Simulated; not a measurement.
# LiNiS2: a trial structure relaxed, part 2 of 2

Where does this trial cell of LiNiS2 go when cell and atoms are let free?

DFT PBE, scalar-relativistic, plane waves, PAW.

## Step 5: Relaxation on the finer mesh

The end of the coarse run is made exact in the group found at a tolerance of 0.06 Å and reduced to its primitive cell.

Contents of input.yaml:

```yaml
crystal:
  lattice:
    - [4.564943825, 0.0, 0.0]
    - [0.0, 4.564943825, 0.0]
    - [0.0, 0.0, 2.7747236383]
  atoms:
    - { symbol: Li, position: [0.5, 0.5, 0.5] }
    - { symbol: Ni, position: [0.0, 0.0, 0.0] }
    - { symbol: S, position: [0.5, 0.0, 0.0] }
    - { symbol: S, position: [0.0, 0.5, 0.0] }
basis:
  ecutwfc: 420
kpoints:
  mp_grid: { grid: [10, 10, 16] }
hamiltonian:
  xc: pbe
scf:
  occupations: { method: gaussian, width: 0.1 }
output:
  forces: true
  stress: true
  eigenvalues: true
relax:
  adjacent_minimum: "off"
  f_tol: 0.01
  max_steps: 80
  cell: { stress_tol: 0.05 }
```

On the command line:

```sh
dft run input.yaml --threads 1 --pin off --max-ram 2048MiB --backend cpu --events-out ev --progress --plain --runs-dir out
```

Standard output:

```text
Warning: RAYON_NUM_THREADS=1 ignored (pool sized by the plan → 1); use --threads N
Engine: dft, x86_64-unknown-linux-gnu
Pseudopotentials: kind: paw
Pseudopotential: Li, paw, valence charge 3, recommended cutoff 420 eV (normal), Li.paw
Pseudopotential: Ni, paw, valence charge 18, recommended cutoff 420 eV (normal), Ni.paw
Pseudopotential: S, paw, valence charge 6, recommended cutoff 420 eV (normal), S.paw
Functional definition: PBE
  parameter kappa = 0.804
  parameter beta = 0.06672455060314922
  exchange = pbe_x(kappa = kappa, mu = beta*pi^2/3)
  correlation = pbe_c(beta = beta)
Crystal: 4 atoms, lattice volume = 57.822 Å³
Basis set: ecut = 420 eV, 1121 PW (Γ), exchange–correlation on 64×64×40 points (8 copies of the dense FFT grid, shifted against one another)
Bands: 21, of which v1, the nominal top of the filled ones, is band 17 counted from 1 (16 counted from 0)
Symmetry: 16 space group operations
Space group: P4/mmm (ITA 123), of the structure as read, at distance tolerance 3.9e-5 Å
k-points: 189 of 1600
Non-local potential: Li, projectors of the file, l = 0: 3, l = 1: 2, l = 2: 1
Non-local potential: Ni, projectors of the file, l = 0: 3, l = 1: 2, l = 2: 3, l = 3: 1
Non-local potential: S, projectors of the file, l = 0: 2, l = 1: 2, l = 2: 2
PAW form: soft (Blöchl's): semilocal exchange-correlation on the pseudo side does not see the compensation charge
PAW one-centre angular grid: Li, 110 points (default); XC on 64 Gauss nodes
PAW one-centre angular grid: Ni, 590 points (default); XC on 64 Gauss nodes
PAW one-centre angular grid: S, 110 points (default); XC on 64 Gauss nodes
Initial density: superposition of atomic densities (neutral atoms: chi_scale 0, normalization atom), corrected by the library's trained network
Initial wavefunctions: pseudopotential atomic-orbital guess
Functional: x = pbe(κ = 0.804, μ = 0.2195149727645171), c = pbe(β = 0.06672455060314922)
SCF iter   1: F=—  HF=-7850.008229 eV  |F-HF|=—  |Δ(HF+E_count)|=         —  Δρ=6.87e-3  dr2=7.15e-3  ethr=1.77e-3  ⟨swp⟩=5.1  Hψ=18161  notcnv=0
preconditioner: auto → Kerker (q_TF=auto, 2.485 Å⁻¹)  [metal: Δε(μ)=0.007 eV  Ē_g=8.379 eV  σ=0.100 eV  W_gap=0.04  n_scr=10 (ndim 8)  ℏωp=23.4 eV  f_vac=0.000  D(μ)=2.22/eV (n_scr^D=10)]
SCF iter   2: F=—  HF=-7850.007480 eV  |F-HF|=—  |Δ(HF+E_count)|=   7.49e-4  Δρ=2.81e-3  dr2=1.22e-3  ethr=2.17e-5  ⟨swp⟩=1.9  Hψ=6178  notcnv=0
SCF iter   3: F=—  HF=-7850.007383 eV  |F-HF|=—  |Δ(HF+E_count)|=   9.67e-5  Δρ=7.19e-4  dr2=2.14e-4  ethr=3.68e-6  ⟨swp⟩=1.5  Hψ=5249  notcnv=0
SCF iter   4: F=—  HF=-7850.007368 eV  |F-HF|=—  |Δ(HF+E_count)|=   1.46e-5  Δρ=2.19e-4  dr2=6.88e-5  ethr=6.47e-7  ⟨swp⟩=2.6  Hψ=5924  notcnv=0
SCF iter   5: F=—  HF=-7850.007542 eV  |F-HF|=—  |Δ(HF+E_count)|=   1.73e-4  Δρ=1.08e-4  dr2=9.86e-6  ethr=2.08e-7  ⟨swp⟩=1.4  Hψ=4514  notcnv=0
SCF iter   6: F=—  HF=-7850.007539 eV  |F-HF|=—  |Δ(HF+E_count)|=   2.60e-6  Δρ=3.51e-5  dr2=7.90e-7  ethr=2.99e-8  ⟨swp⟩=2.6  Hψ=5843  notcnv=0
SCF iter   7: F=-7850.007539 eV  HF=-7850.007539 eV  |F-HF|=4.40e-8  |Δ(HF+E_count)|=   1.26e-7  Δρ=1.34e-5  dr2=6.78e-8  ethr=3.03e-10  ⟨swp⟩=4.0  Hψ=17202  notcnv=0
SCF 1 converged in 7 iterations: F = -7850.007539 eV  dr2 = 6.78e-8
relax step   1: F+E_penalty+E_count = -7850.00753906 eV  Δ(F+E_penalty+E_count) = +0.000e0 eV  max|allowed force component| = 5.128e-30 eV/Å  Δτ_max = 0.0000 Å  P = -0.612 GPa  Ω = 57.822 Å³  (7 SCF iters, dr2 threshold 1.00e-7 eV, accepted)
Crystal: 4 atoms, lattice volume = 56.662 Å³
Basis set: ecut = 420 eV, 1105 PW (Γ), exchange–correlation on 64×64×40 points (8 copies of the dense FFT grid, shifted against one another)
Initial density: handed on by an earlier stage of this run
Initial wavefunctions: those handed on with the density
iter 1 solved again at ethr=1.69e-4 eV; its pass at ethr=3.10e-3 eV (dr2=5.56e-2 eV) is discarded
SCF iter   1: F=—  HF=-7850.040160 eV  |F-HF|=—  |Δ(HF+E_count)|=         —  Δρ=9.42e-3  dr2=5.44e-2  ethr=1.69e-4  ⟨swp⟩=1.0  Hψ=22374  notcnv=0
preconditioner: auto → Kerker (q_TF=auto, 2.493 Å⁻¹)  [metal: Δε(μ)=0.001 eV  Ē_g=8.446 eV  σ=0.100 eV  W_gap=0.00  n_scr=10 (ndim 8)  ℏωp=23.7 eV  f_vac=0.000  D(μ)=2.10/eV (n_scr^D=10)]
SCF iter   2: F=—  HF=-7850.036744 eV  |F-HF|=—  |Δ(HF+E_count)|=   3.42e-3  Δρ=3.70e-3  dr2=1.11e-2  ethr=1.65e-4  ⟨swp⟩=1.0  Hψ=3973  notcnv=0
SCF iter   3: F=—  HF=-7850.035562 eV  |F-HF|=—  |Δ(HF+E_count)|=   1.18e-3  Δρ=1.18e-3  dr2=1.09e-3  ethr=3.35e-5  ⟨swp⟩=1.1  Hψ=3981  notcnv=0
SCF iter   4: F=—  HF=-7850.035480 eV  |F-HF|=—  |Δ(HF+E_count)|=   8.17e-5  Δρ=4.59e-4  dr2=6.03e-5  ethr=3.30e-6  ⟨swp⟩=1.8  Hψ=5211  notcnv=0
SCF iter   5: F=—  HF=-7850.035627 eV  |F-HF|=—  |Δ(HF+E_count)|=   1.48e-4  Δρ=1.02e-4  dr2=6.22e-6  ethr=1.83e-7  ⟨swp⟩=2.1  Hψ=5490  notcnv=0
SCF iter   6: F=—  HF=-7850.035627 eV  |F-HF|=—  |Δ(HF+E_count)|=   1.67e-8  Δρ=3.75e-5  dr2=4.46e-7  ethr=1.88e-8  ⟨swp⟩=1.1  Hψ=4170  notcnv=0
SCF iter   7: F=-7850.035627 eV  HF=-7850.035627 eV  |F-HF|=8.85e-8  |Δ(HF+E_count)|=   1.17e-9  Δρ=1.61e-5  dr2=1.26e-7  ethr=1.21e-9  ⟨swp⟩=5.1  Hψ=17865  notcnv=0
SCF 2 converged in 7 iterations: F = -7850.035627 eV  dr2 = 1.26e-7
relax step   2: F+E_penalty+E_count = -7850.03562733 eV  Δ(F+E_penalty+E_count) = -2.809e-2 eV  max|allowed force component| = 6.903e-30 eV/Å  Δτ_max = 0.0000 Å  P = +0.232 GPa  Ω = 56.662 Å³  energy of the carried Pulay correction = +9.388e-5 eV  (7 SCF iters, dr2 threshold 4.00e-7 eV, accepted)
Crystal: 4 atoms, lattice volume = 56.075 Å³
Basis set: ecut = 420 eV, 1097 PW (Γ), exchange–correlation on 64×64×40 points (8 copies of the dense FFT grid, shifted against one another)
iter 1 solved again at ethr=1.12e-4 eV; its pass at ethr=3.10e-3 eV (dr2=3.70e-2 eV) is discarded
SCF iter   1: F=—  HF=-7850.045236 eV  |F-HF|=—  |Δ(HF+E_count)|=         —  Δρ=7.87e-3  dr2=3.65e-2  ethr=1.12e-4  ⟨swp⟩=2.1  Hψ=25147  notcnv=0
preconditioner: auto → Kerker (q_TF=auto, 2.498 Å⁻¹)  [metal: Δε(μ)=0.014 eV  Ē_g=8.429 eV  σ=0.100 eV  W_gap=0.08  n_scr=10 (ndim 8)  ℏωp=23.8 eV  f_vac=0.000  D(μ)=2.65/eV (n_scr^D=22)]
SCF iter   2: F=—  HF=-7850.042993 eV  |F-HF|=—  |Δ(HF+E_count)|=   2.24e-3  Δρ=3.46e-3  dr2=8.85e-3  ethr=1.10e-4  ⟨swp⟩=1.1  Hψ=3981  notcnv=0
SCF iter   3: F=—  HF=-7850.042090 eV  |F-HF|=—  |Δ(HF+E_count)|=   9.03e-4  Δρ=7.66e-4  dr2=5.37e-4  ethr=2.68e-5  ⟨swp⟩=1.0  Hψ=3977  notcnv=0
SCF iter   4: F=—  HF=-7850.042095 eV  |F-HF|=—  |Δ(HF+E_count)|=   5.84e-6  Δρ=4.10e-4  dr2=5.40e-5  ethr=1.63e-6  ⟨swp⟩=2.2  Hψ=5348  notcnv=0
SCF iter   5: F=—  HF=-7850.042191 eV  |F-HF|=—  |Δ(HF+E_count)|=   9.54e-5  Δρ=1.47e-4  dr2=1.19e-5  ethr=1.64e-7  ⟨swp⟩=2.3  Hψ=5979  notcnv=0
SCF iter   6: F=—  HF=-7850.042190 eV  |F-HF|=—  |Δ(HF+E_count)|=   8.84e-7  Δρ=5.76e-5  dr2=2.63e-6  ethr=3.62e-8  ⟨swp⟩=1.2  Hψ=3998  notcnv=0
SCF iter   7: F=-7850.042190 eV  HF=-7850.042190 eV  |F-HF|=8.55e-8  |Δ(HF+E_count)|=   1.95e-7  Δρ=1.97e-5  dr2=1.76e-7  ethr=1.21e-9  ⟨swp⟩=4.2  Hψ=19137  notcnv=0
SCF 3 converged in 7 iterations: F = -7850.042190 eV  dr2 = 1.76e-7
relax step   3: F+E_penalty+E_count = -7850.04218963 eV  Δ(F+E_penalty+E_count) = -6.562e-3 eV  max|allowed force component| = 2.761e-29 eV/Å  Δτ_max = 0.0000 Å  P = +0.321 GPa  Ω = 56.075 Å³  energy of the carried Pulay correction = +1.190e-4 eV  (7 SCF iters, dr2 threshold 4.00e-7 eV, accepted)
Crystal: 4 atoms, lattice volume = 56.517 Å³
iter 1 solved again at ethr=3.14e-5 eV; its pass at ethr=3.10e-3 eV (dr2=1.04e-2 eV) is discarded
SCF iter   1: F=—  HF=-7850.044667 eV  |F-HF|=—  |Δ(HF+E_count)|=         —  Δρ=4.05e-3  dr2=1.01e-2  ethr=3.14e-5  ⟨swp⟩=2.0  Hψ=22225  notcnv=0
preconditioner: auto → Kerker (q_TF=auto, 2.494 Å⁻¹)  [metal: Δε(μ)=0.005 eV  Ē_g=8.380 eV  σ=0.100 eV  W_gap=0.03  n_scr=10 (ndim 8)  ℏωp=23.7 eV  f_vac=0.000  D(μ)=2.43/eV (n_scr^D=22)]
SCF iter   2: F=—  HF=-7850.044070 eV  |F-HF|=—  |Δ(HF+E_count)|=   5.97e-4  Δρ=1.65e-3  dr2=2.24e-3  ethr=3.07e-5  ⟨swp⟩=1.0  Hψ=3969  notcnv=0
SCF iter   3: F=—  HF=-7850.043848 eV  |F-HF|=—  |Δ(HF+E_count)|=   2.22e-4  Δρ=4.64e-4  dr2=1.80e-4  ethr=6.79e-6  ⟨swp⟩=1.0  Hψ=3969  notcnv=0
SCF iter   4: F=—  HF=-7850.043943 eV  |F-HF|=—  |Δ(HF+E_count)|=   9.42e-5  Δρ=2.04e-4  dr2=1.24e-5  ethr=5.46e-7  ⟨swp⟩=2.0  Hψ=5054  notcnv=0
SCF iter   5: F=—  HF=-7850.043942 eV  |F-HF|=—  |Δ(HF+E_count)|=   1.04e-6  Δρ=3.33e-5  dr2=1.02e-6  ethr=3.77e-8  ⟨swp⟩=2.1  Hψ=6403  notcnv=0
SCF iter   6: F=-7850.043941 eV  HF=-7850.043942 eV  |F-HF|=8.81e-8  |Δ(HF+E_count)|=   2.62e-8  Δρ=2.49e-5  dr2=1.37e-7  ethr=1.21e-9  ⟨swp⟩=6.7  Hψ=20018  notcnv=0
SCF 4 converged in 6 iterations: F = -7850.043941 eV  dr2 = 1.37e-7
relax step   4: F+E_penalty+E_count = -7850.04394146 eV  Δ(F+E_penalty+E_count) = -1.752e-3 eV  max|allowed force component| = 8.875e-31 eV/Å  Δτ_max = 0.0000 Å  P = -0.121 GPa  Ω = 56.517 Å³  energy of the carried Pulay correction = +8.233e-5 eV  (6 SCF iters, dr2 threshold 4.00e-7 eV, accepted)
Crystal: 4 atoms, lattice volume = 56.432 Å³
iter 1 solved again at ethr=4.13e-7 eV; its pass at ethr=3.10e-3 eV (dr2=1.36e-4 eV) is discarded
SCF iter   1: F=—  HF=-7850.043887 eV  |F-HF|=—  |Δ(HF+E_count)|=         —  Δρ=5.30e-4  dr2=1.67e-4  ethr=4.13e-7  ⟨swp⟩=2.1  Hψ=19420  notcnv=0
preconditioner: auto → Kerker (q_TF=auto, 2.495 Å⁻¹)  [metal: Δε(μ)=0.006 eV  Ē_g=8.389 eV  σ=0.100 eV  W_gap=0.04  n_scr=10 (ndim 8)  ℏωp=23.7 eV  f_vac=0.000  D(μ)=2.47/eV (n_scr^D=22)]
SCF iter   2: F=—  HF=-7850.043880 eV  |F-HF|=—  |Δ(HF+E_count)|=   7.36e-6  Δρ=1.86e-4  dr2=3.10e-5  ethr=4.13e-7  ⟨swp⟩=1.0  Hψ=3969  notcnv=0
SCF iter   3: F=—  HF=-7850.043983 eV  |F-HF|=—  |Δ(HF+E_count)|=   1.03e-4  Δρ=6.41e-5  dr2=3.79e-6  ethr=9.39e-8  ⟨swp⟩=1.0  Hψ=3977  notcnv=0
SCF iter   4: F=—  HF=-7850.043983 eV  |F-HF|=—  |Δ(HF+E_count)|=   2.12e-7  Δρ=2.57e-5  dr2=1.70e-7  ethr=1.15e-8  ⟨swp⟩=2.2  Hψ=5441  notcnv=0
iter 5 did not close the SCF: its close was put off for the readings that it lacked (scf_convergence_deferred on its scf_iter line)
SCF iter   5: F=-7850.043983 eV  HF=-7850.043983 eV  |F-HF|=2.53e-8  |Δ(HF+E_count)|=   6.88e-9  Δρ=7.87e-6  dr2=2.64e-8  ethr=5.15e-10  ⟨swp⟩=2.1  Hψ=6142  notcnv=0
SCF iter   6: F=-7850.043983 eV  HF=-7850.043983 eV  |F-HF|=1.05e-9  |Δ(HF+E_count)|=   2.27e-9  Δρ=2.07e-6  dr2=2.46e-9  ethr=8.01e-11  ⟨swp⟩=3.4  Hψ=15677  notcnv=0
SCF 5 converged in 6 iterations: F = -7850.043983 eV  dr2 = 2.46e-9
relax step   5: F+E_penalty+E_count = -7850.04398268 eV  Δ(F+E_penalty+E_count) = -4.122e-5 eV  max|allowed force component| = 7.445e-30 eV/Å  Δτ_max = 0.0000 Å  P = -0.001 GPa  Ω = 56.432 Å³  energy of the carried Pulay correction = +9.139e-5 eV  (6 SCF iters, dr2 threshold 3.75e-8 eV, accepted)
Basis set: ecut = 420 eV, 1105 PW (Γ), exchange–correlation on 64×64×36 points (8 copies of the dense FFT grid, shifted against one another)
Initial wavefunctions: pseudopotential atomic-orbital guess (no wavefunctions were taken with the density)
iter 1 solved again at ethr=1.39e-7 eV; its pass at ethr=3.10e-3 eV (dr2=4.57e-5 eV) is discarded
SCF iter   1: F=—  HF=-7850.043516 eV  |F-HF|=—  |Δ(HF+E_count)|=         —  Δρ=2.41e-4  dr2=8.12e-7  ethr=1.39e-7  ⟨swp⟩=3.0  Hψ=28529  notcnv=0
preconditioner: auto → Kerker (q_TF=auto, 2.495 Å⁻¹)  [metal: Δε(μ)=0.007 eV  Ē_g=8.389 eV  σ=0.100 eV  W_gap=0.04  n_scr=10 (ndim 8)  ℏωp=23.7 eV  f_vac=0.000  D(μ)=2.47/eV (n_scr^D=22)]
SCF iter   2: F=—  HF=-7850.043780 eV  |F-HF|=—  |Δ(HF+E_count)|=   2.64e-4  Δρ=1.24e-4  dr2=4.21e-7  ethr=2.46e-9  ⟨swp⟩=2.0  Hψ=6500  notcnv=0
SCF iter   3: F=—  HF=-7850.043843 eV  |F-HF|=—  |Δ(HF+E_count)|=   6.37e-5  Δρ=1.39e-5  dr2=2.91e-8  ethr=1.28e-9  ⟨swp⟩=2.4  Hψ=5434  notcnv=0
SCF iter   4: F=—  HF=-7850.043844 eV  |F-HF|=—  |Δ(HF+E_count)|=   3.44e-7  Δρ=2.58e-6  dr2=7.26e-10  ethr=8.81e-11  ⟨swp⟩=2.1  Hψ=5197  notcnv=0
SCF iter   5: F=—  HF=-7850.043844 eV  |F-HF|=—  |Δ(HF+E_count)|=   1.49e-8  Δρ=1.40e-6  dr2=5.44e-10  ethr=2.20e-12  ⟨swp⟩=2.1  Hψ=6679  notcnv=0
SCF iter   6: F=-7850.043844 eV  HF=-7850.043844 eV  |F-HF|=1.64e-11  |Δ(HF+E_count)|=   3.65e-9  Δρ=2.63e-7  dr2=2.43e-11  ethr=1.00e-12  ⟨swp⟩=3.0  Hψ=14937  notcnv=0
SCF 6 converged in 6 iterations: F = -7850.043844 eV  dr2 = 2.43e-11
relax step   6: F+E_penalty+E_count = -7850.04384367 eV  Δ(F+E_penalty+E_count) = +1.390e-4 eV  max|allowed force component| = 4.881e-30 eV/Å  Δτ_max = 0.0000 Å  P = +0.001 GPa  Ω = 56.432 Å³  stress off target by 5.77e-3 GPa  SCF on the basis re-selected at this cell (its energy is not comparable with the rows above)  (6 SCF iters)
basis re-selected at this cell: Δ(F+E_penalty+E_count) = +1.390e-4 eV, ΔP = +0.002 GPa vs the last step (what re-selecting the basis moved, of the pressure what is left beyond the Pulay correction that the steps carried, after the strain that the cell walked since its last selection, with what the two solves' SCF thresholds leave and, on support functions, any second-order correction that the steps lacked; it is no measure of the basis error at this ecutwfc). The dense FFT grid was sized anew with the basis: this SCF ran on 32×32×18 points, the steps before it on 32×32×20, so part of this shift can come from that change (see relax.cell in the input reference). This SCF's stress stands 5.77e-3 GPa from its target on what of the cell is left free (relax.cell.stress_tol is 5.00e-2 GPa) and its largest allowed force component is 4.88e-30 eV/Å (relax.f_tol is 1.00e-2 eV/Å): within both
SCF converged after 6 iterations
Free energy (F): -7850.043844 eV
Harris-Foulkes:  -7850.043844 eV  (|F-HF|=1.64e-11)
Internal energy: -7850.031504 eV  (E = F + TS)
E sigma→0 (E₀):  -7850.037674 eV
Entropy (-TS):   -0.012340 eV (-3.085 meV/atom)
Fermi energy:    9.019359 eV
--- Per-component energies (eV) ---
  E_band       = -482.291994
  E_kinetic    = 519.010472
  E_local      = -5534.696284  (includes V_loc(G=0)·N_el)
  E_nonlocal   = 666.630710
  E_hartree    = 2361.251222
  E_xc         = -289.203775
  E_vxc        = -297.427497  (∫ρ·V_xc dr)
  E_paw        = -2856.953490  (= ΣΔE_a)
  E_vpaw       = -558.311974  (= ΣTr[D̂ρ^β])
  E_aug_tail   = 0.000473  (compensation charges beyond the density's cutoff)
  E_ewald      = -2716.070831
  E_smearing   = -0.012340  (= −TS)
  E_closure    = -0.000000  (closes the sum)
  Σ components = -7850.043844   (vs F -7850.043844, Δ=0.00e0)
--- Forces (eV/Å), atoms counted from 1 ---
  atom   1  Li     0.00000000     0.00000000     0.00000000
  atom   2  Ni    -0.00000000     0.00000000     0.00000000
  atom   3  S      0.00000000    -0.00000000    -0.00000000
  atom   4  S     -0.00000000    -0.00000000     0.00000000
  max |Σ_I F_I| component: 5.72e-30 eV/Å
--- Stress (GPa, compression-positive) ---
       -0.001097      -0.000000       0.000000
       -0.000000      -0.001097       0.000000
        0.000000       0.000000       0.005767
  P = ⅓ Tr σ = 0.0012 GPa (0.012 kbar)
--- Band table (eV; the first three rows and the last of 189) ---
  k-point 0: bands = ["-93.8685", "-54.3811", "-54.3811", "-54.0720", "-36.8989", "-5.9354", "-4.2477", "3.3872", "3.3872", "6.5263", "6.8674", "6.8674", "7.0409", "7.6249", "8.1221", "8.1221", "9.6905", "11.1291", "12.0104", "12.8477", "15.5167"]
  k-point 1: bands = ["-93.8683", "-54.3810", "-54.3810", "-54.0741", "-36.8978", "-5.8720", "-4.1864", "3.4448", "3.4448", "6.5726", "6.9137", "6.9137", "7.0533", "7.6217", "8.0986", "8.0986", "9.7288", "10.6085", "11.5572", "12.8840", "15.5757"]
  k-point 2: bands = ["-93.8679", "-54.3804", "-54.3804", "-54.0801", "-36.8948", "-5.6838", "-4.0047", "3.6154", "3.6154", "6.6673", "7.0476", "7.0476", "7.0889", "7.6040", "8.0329", "8.0329", "9.4465", "9.8711", "10.4777", "12.9631", "15.7529"]
  k-point 188: bands = ["-93.8641", "-54.3765", "-54.3765", "-54.1270", "-36.8713", "-2.4008", "-2.4008", "2.9882", "2.9882", "3.7432", "4.5699", "5.3311", "7.8532", "7.8532", "8.3001", "9.5327", "9.6361", "9.7147", "12.0900", "12.5673", "17.9394"]
--- Relaxed structure (5 steps of the walk, 5 accepted, 1 SCFs on fresh bases) ---
  F+E_penalty+E_count = -7850.04384367 eV   max|allowed force component| = 4.881e-30 eV/Å   (the final SCF, on the basis selected at the relaxed cell)
  cell:  # Å, volume = 56.4320 Å³
    - [4.608306302520958, -1.2788950711787634e-34, 0.0]
    - [-1.2788950711787634e-34, 4.608306302520958, 0.0]
    - [0.0, 0.0, 2.6573152620267644]
  atoms:
    - { symbol: Li, position: [0.5, 0.5, 0.5000000000000001] }
    - { symbol: Ni, position: [-1.4729267093891315e-36, 2.11153828968372e-37, 0.0] }
    - { symbol: S, position: [0.5, -3.038555099788792e-37, 0.0] }
    - { symbol: S, position: [-3.16215734113611e-36, 0.5, 0.0] }
```

Run time: 73 s. Hardware: 1 thread of Intel Xeon Platinum 8375C at 2.90GHz (Ice Lake), shared host; peak memory 0.54 GiB.

Step by step:

```
step  E - E(step 1) (eV/cell)  largest force component (eV/Å)  pressure (GPa)  volume (Å³)
   1                   0.0000                          0.0000           -0.61        57.82
   2                  -0.0281                          0.0000            0.23        56.66
   3                  -0.0347                          0.0000            0.32        56.08
   4                  -0.0364                          0.0000           -0.12        56.52
   5                  -0.0364                          0.0000            0.00        56.43
   6                  -0.0363                          0.0000            0.00        56.43
```

Step 1 is the start. Step 6 repeats the geometry before it on a plane-wave basis chosen anew for that cell, so its energy need not be comparable with the rows above.

|  | before | after | change |
| --- | --- | --- | --- |
| a (Å) | 4.565 | 4.608 | +0.9 % |
| b (Å) | 4.565 | 4.608 | +0.9 % |
| c (Å) | 2.775 | 2.657 | -4.2 % |
| volume (Å³/atom) | 14.46 | 14.11 | -2.4 % |
| shortest distance (Å) | 2.282 | 2.304 | +0.9 % |
| space group (0.01 Å) | P4/mmm | P4/mmm | same |

The run keeps the 16 symmetry operations of the start, so it could not have lowered the symmetry.

## Step 6: Changed: occupations.method fermi_dirac, occupations.width 0.15

Contents of input.yaml:

```yaml
crystal:
  lattice:
    - [4.6083063025, 0.0, 0.0]
    - [0.0, 4.6083063025, 0.0]
    - [0.0, 0.0, 2.657315262]
  atoms:
    - { symbol: Li, position: [0.5, 0.5, 0.5] }
    - { symbol: Ni, position: [0.0, 0.0, 0.0] }
    - { symbol: S, position: [0.5, 0.0, 0.0] }
    - { symbol: S, position: [0.0, 0.5, 0.0] }
basis:
  ecutwfc: 420
kpoints:
  mp_grid: { grid: [10, 10, 16] }
hamiltonian:
  xc: pbe
scf:
  occupations: { method: fermi_dirac, width: 0.15 }
output:
  forces: true
  eigenvalues: true
  stress: true
```

On the command line:

```sh
dft run input.yaml --threads 1 --pin off --max-ram 2048MiB --backend cpu --events-out ev --progress --plain --runs-dir out
```

Standard output, shortened:

```text
Warning: RAYON_NUM_THREADS=1 ignored (pool sized by the plan → 1); use --threads N
[...]
[... 5 set-up lines as earlier in the session ...]
[...]
Crystal: 4 atoms, lattice volume = 56.432 Å³
[...]
--- Stress (GPa, compression-positive) ---
        0.306673       0.000000       0.000000
        0.000000       0.306673       0.000000
        0.000000       0.000000       0.176628
  P = ⅓ Tr σ = 0.2633 GPa (2.633 kbar)
--- Band table (eV; the first three rows and the last of 189) ---
  k-point 0: bands = ["-93.8738", "-54.3850", "-54.3850", "-54.0795", "-36.9102", "-5.9313", "-4.2420", "3.3881", "3.3881", "6.5229", "6.8681", "6.8681", "7.0366", "7.6253", "8.1180", "8.1180", "9.6901", "11.1370", "12.0195", "12.8423", "15.5138"]
[...]
```

It took 14 s on 1 thread of Intel Xeon Platinum 8375C at 2.90GHz (Ice Lake), shared host; peak memory 0.51 GiB.

| run | ending | energy change | pressure (GPa) | gap (eV) | force (eV/Å) | cycles | time |
| --- | --- | --- | --- | --- | --- | --- | --- |
| step 5 | converged | 0 | 0.0 | 0.00 | 0.00 | - | 73 s |
| variant | converged | -0.4 meV/atom (σ→0) | 0.3 | 0.00 | 0.00 | 7 | 14 s |

Changing the smearing hardly moves the energy: -0.4 meV/atom.

## Step 7: Outcome

The summary covers parts 1 to 2. Changes of volume or cell count from the first structure of part 1.

| quantity | value |
| --- | --- |
| symmetry at the end (tolerance 0.05 Å) | space group P4/mmm (No. 123) |
| conventional cell | a = 4.608 Å, b = 4.608 Å, c = 2.657 Å, α = 90.00°, β = 90.00°, γ = 90.00° |
| volume | 14.11 Å³/atom |
| energy over the elements | -0.38 eV/atom |
| gap on the mesh | none (metal) |

The space group P4/mmm (No. 123) is kept, and the volume per atom shrinks by 15.9 % from the first guess. It lies below the elements, which doesn't yet make it stable: competing phases were not computed in this session. No finished test with a distortion of lower symmetry is shown, so the end may be a saddle point. Some metallic runs here have no spin polarisation while others do, so their energies compare only roughly. With one magnetic atom in the cell only ferromagnetic order fits, and no U was applied, so an antiferromagnetic state was not tested. Without a U such compounds often come out metallic though many are antiferromagnetic insulators. Other magnetic orders were not searched.
